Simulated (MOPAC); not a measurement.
**SnCl4 (tin tetrachloride) at PM6**

Aim: the adiabatic ionisation energy of SnCl4 (tin tetrachloride) at PM6, from 2 runs. 

The calculation is run with MOPAC 23.2.5.

2 further runs of the same task are left out: 2 set aside as unsound or not needed.

**1. The molecule**

SnCl4 has 5 atoms, charge 0, and is taken as a singlet. SMILES: `[Cl][Sn]([Cl])([Cl])[Cl]`. All atoms were displaced at random from a relaxed shape. The run starts from this shape.

Bond lengths: Cl1–Sn2 2.326 Å, Sn2–Cl3 2.317 Å, Sn2–Cl4 2.303 Å, Sn2–Cl5 2.327 Å. Angles: Cl1–Sn2–Cl3 109.2°, Cl1–Sn2–Cl4 109.0°, Cl1–Sn2–Cl5 108.5°, Cl3–Sn2–Cl4 110.6°, Cl3–Sn2–Cl5 110.1°, Cl4–Sn2–Cl5 109.5°.

**2. A geometry optimisation at PM6**

calc.mop reads:

```
PM6 PRECISE BONDS DISP CYCLES=300 GNORM=0.02 AUX(PRECISION=6) THREADS=1
job Cl4Sn

Cl -1.113279 1 -0.165322 1 2.023181 1
Sn 0.000433 1 -0.010603 1 -0.012770 1
Cl 1.918114 1 -1.308698 1 0.068440 1
Cl -1.400997 1 -0.738722 1 -1.689418 1
Cl 0.559290 1 2.217960 1 -0.379535 1
```

On the command line:

```sh
$ mopac calc.mop
```

calc.out, shortened:

```text
MOPAC v23.2.5
PM6 CALCULATION RESULTS
[...]
 *  GNORM      - EXIT WHEN GRADIENT NORM DROPS BELOW 0.020
[...]
           Empirical Formula: Cl4 Sn  =     5 atoms
      MOLECULAR POINT GROUP   :   C1
[...]
 CYCLE:     1 TIME:   0.000 TIME LEFT:  2.00D  GRAD.:    11.191 HEAT: -108.5746
[...]
 CYCLE:    15 TIME:   0.000 TIME LEFT:  2.00D  GRAD.:     0.012 HEAT: -108.7164
[...]
     SCF FIELD WAS ACHIEVED
[...]
                              SUM =       -108.71638 KCAL/MOL = FINAL HEAT OF FORMATION
          TOTAL ENERGY            =      -1095.85070 EV
          ELECTRONIC ENERGY       =      -2756.06211 EV
          CORE-CORE REPULSION     =       1660.21142 EV
          COSMO AREA              =        158.14 SQUARE ANGSTROMS
          COSMO VOLUME            =        155.45 CUBIC ANGSTROMS
          GRADIENT NORM           =          0.01206          =       0.00539 PER ATOM
          IONIZATION POTENTIAL    =         12.254516 EV
          HOMO LUMO ENERGIES (EV) =        -12.255 -3.129
          NO. OF FILLED LEVELS    =         16
          MOLECULAR WEIGHT        =        260.5020         POINT GROUP:  Td
[...]
                             CARTESIAN COORDINATES
   1   Cl       -1.108968224    -0.169250128     2.021195734
   2   Sn       -0.006144932    -0.002441147    -0.000098248
   3   Cl        1.904746447    -1.296623306     0.056416433
   4   Cl       -1.388189958    -0.744344447    -1.693973230
   5   Cl        0.567575397     2.200502117    -0.384156478
           Empirical Formula: Cl4 Sn  =     5 atoms
      MOLECULAR POINT GROUP   :   Td
[...]
              NET ATOMIC CHARGES AND DIPOLE CONTRIBUTIONS
  ATOM NO.   TYPE          CHARGE      No. of ELECS.   s-Pop       p-Pop       d-Pop
    1         Cl          -0.354678        7.3547     1.99719     5.35533     0.00215
    2         Sn           1.418704        2.5813     1.08794     1.49335
    3         Cl          -0.354665        7.3547     1.99719     5.35532     0.00215
    4         Cl          -0.354686        7.3547     1.99719     5.35534     0.00215
    5         Cl          -0.354674        7.3547     1.99719     5.35533     0.00215
 DIPOLE           X         Y         Z       TOTAL
 POINT-CHG.     0.001    -0.000     0.000     0.001
 HYBRID        -0.000    -0.000     0.000     0.000
 SUM            0.001    -0.000     0.000     0.001
[...]
 * JOB ENDED NORMALLY *
[...]
```

Run time: 0.1 s. Hardware: 1 thread of Intel Xeon 6975P-C (Granite Rapids), shared host.

Steps, from the record of the run:

```tsv
step	energy from the first frame kept (eV)	largest force (eV/Å)
0	0.0000	0.3040
1	-0.0044	0.1200
2	-0.0052	0.0799
3	-0.0055	0.0343
4	-0.0057	0.0522
5	-0.0060	0.0552
6	-0.0061	0.0282
7	-0.0061	0.0098
8	-0.0061	0.0076
9	-0.0061	0.0064
10	-0.0061	0.0034
11	-0.0061	0.0022
12	-0.0061	0.0006
13	-0.0061	0.0006
14	-0.0061	0.0004
```

After the run. Bond lengths: Cl1–Sn2 2.309 Å, Sn2–Cl3 2.309 Å, Sn2–Cl4 2.309 Å, Sn2–Cl5 2.309 Å. Angles: Cl1–Sn2–Cl3 109.5°, Cl1–Sn2–Cl4 109.5°, Cl1–Sn2–Cl5 109.5°, Cl3–Sn2–Cl4 109.5°, Cl3–Sn2–Cl5 109.5°, Cl4–Sn2–Cl5 109.5°.

**3. The doublet cation: a structure relaxation at PM6**

mol.mop reads:

```
CYCLES=300 UHF GNORM=0.05 DISP DOUBLET CHARGE=1 PM6 AUX(PRECISION=9) THREADS=1
Cl4Sn charge 1

Cl    -1.108968 +1    -0.169250 +1     2.021196 +1
Sn    -0.006145 +1    -0.002441 +1    -0.000098 +1
Cl     1.904746 +1    -1.296623 +1     0.056416 +1
Cl    -1.388190 +1    -0.744344 +1    -1.693973 +1
Cl     0.567575 +1     2.200502 +1    -0.384156 +1
```

On the command line:

```sh
$ mopac mol.mop
```

mol.out, shortened:

```text
MOPAC v23.2.5
PM6 CALCULATION RESULTS
[...]
 *  GNORM      - EXIT WHEN GRADIENT NORM DROPS BELOW 0.050
[...]
           Empirical Formula: Cl4 Sn  =     5 atoms
      MOLECULAR POINT GROUP   :   Td
[...]
 CYCLE:     1 TIME:   0.109 TIME LEFT:  2.00D  GRAD.:   104.413 HEAT:  164.1114
[...]
 CYCLE:    24 TIME:   0.008 TIME LEFT:  2.00D  GRAD.:     0.016 HEAT:  150.4990
[...]
     SCF FIELD WAS ACHIEVED
[...]
                              SUM =        150.49901 KCAL/MOL = FINAL HEAT OF FORMATION
          TOTAL ENERGY            =      -1084.61005 EV
          ELECTRONIC ENERGY       =      -2733.19880 EV
          CORE-CORE REPULSION     =       1648.58875 EV
          COSMO AREA              =        160.57 SQUARE ANGSTROMS
          COSMO VOLUME            =        158.87 CUBIC ANGSTROMS
          GRADIENT NORM           =          0.01646          =       0.00736 PER ATOM
          IONIZATION POTENTIAL    =         16.476019 EV
          ALPHA SOMO LUMO (EV)    =        -16.476 -7.810
          BETA  SOMO LUMO (EV)    =        -16.477 -9.924
          NO. OF ALPHA ELECTRONS  =         16
          NO. OF BETA  ELECTRONS  =         15
          MOLECULAR WEIGHT        =        260.5020         POINT GROUP:  C1
[...]
              NET ATOMIC CHARGES AND DIPOLE CONTRIBUTIONS
  ATOM NO.   TYPE          CHARGE      No. of ELECS.   s-Pop       p-Pop       d-Pop
    1         Cl          -0.203460        7.2035     1.99771     5.20306     0.00269
    2         Sn           1.364178        2.6358     1.14096     1.49486
    3         Cl          -0.202402        7.2024     1.99770     5.20201     0.00269
    4         Cl           0.242191        6.7578     1.99858     4.75735     0.00188
    5         Cl          -0.200507        7.2005     1.99769     5.20013     0.00269
 DIPOLE           X         Y         Z       TOTAL
 POINT-CHG.    -1.611    -0.866    -1.995     2.706
 HYBRID        -0.023    -0.021    -0.015     0.034
 SUM           -1.634    -0.887    -2.010     2.738
[...]
                    (S**2)  =    0.752077
[...]
 * JOB ENDED NORMALLY *
[...]
```

It took 0.24 s on 1 thread of Intel Xeon 6975P-C (Granite Rapids), shared host.

Steps, from the record of the run:

```tsv
step	energy from the first frame kept (eV)	largest force (eV/Å)
0	0.0000	3.7059
1	-0.3979	1.6350
2	-0.4576	0.8436
3	-0.4970	0.3892
4	-0.5314	0.5153
5	-0.5658	0.5619
6	-0.5830	0.2469
7	-0.5870	0.1262
8	-0.5886	0.0706
9	-0.5889	0.0437
10	-0.5894	0.0470
11	-0.5898	0.0466
12	-0.5902	0.0329
13	-0.5903	0.0127
14	-0.5903	0.0084
15	-0.5903	0.0032
16	-0.5903	0.0027
17	-0.5903	0.0030
18	-0.5903	0.0031
19	-0.5903	0.0023
20	-0.5903	0.0017
21	-0.5903	0.0014
22	-0.5903	0.0012
23	-0.5903	0.0005
```

After the run. Bond lengths: Cl1–Sn2 2.258 Å, Sn2–Cl3 2.258 Å, Sn2–Cl4 2.657 Å, Sn2–Cl5 2.256 Å. Angles: Cl1–Sn2–Cl3 118.9°, Cl1–Sn2–Cl4 96.1°, Cl1–Sn2–Cl5 118.4°, Cl3–Sn2–Cl4 96.8°, Cl3–Sn2–Cl5 118.2°, Cl4–Sn2–Cl5 98.2°.

**4. What came out**

At PM6:

| quantity | value |
| --- | --- |
| run 1, PM6: total energy at the end | -40.27177 Eh |
| run 1, PM6: dipole moment | 0.00 D |
| run 1, PM6: HOMO energy | -12.26 eV |
| run 1, PM6: LUMO energy | -3.13 eV |
| run 1, PM6: HOMO–LUMO gap | 9.13 eV |
| run 1, PM6: heat of formation | -108.7 kcal/mol |
| doublet cation: total energy at the end | -39.85868 Eh |
| doublet cation: HOMO energy (over α and β) | -16.48 eV |
| doublet cation: LUMO energy (over α and β) | -9.92 eV |
| doublet cation: heat of formation | 150.5 kcal/mol |
| doublet cation: ⟨S²⟩ | 0.752 |
| adiabatic ionisation energy (to the doublet cation, no zero-point term) | 11.241 eV |

In words: The adiabatic ionisation energy (to the doublet cation, no zero-point term) is 11.24 eV (1085 kJ/mol). The optimisation (run 1, PM6) took 14 steps and changed the energy by -0.006 eV. The optimisation (doublet cation) took 23 steps and changed the energy by -0.590 eV.
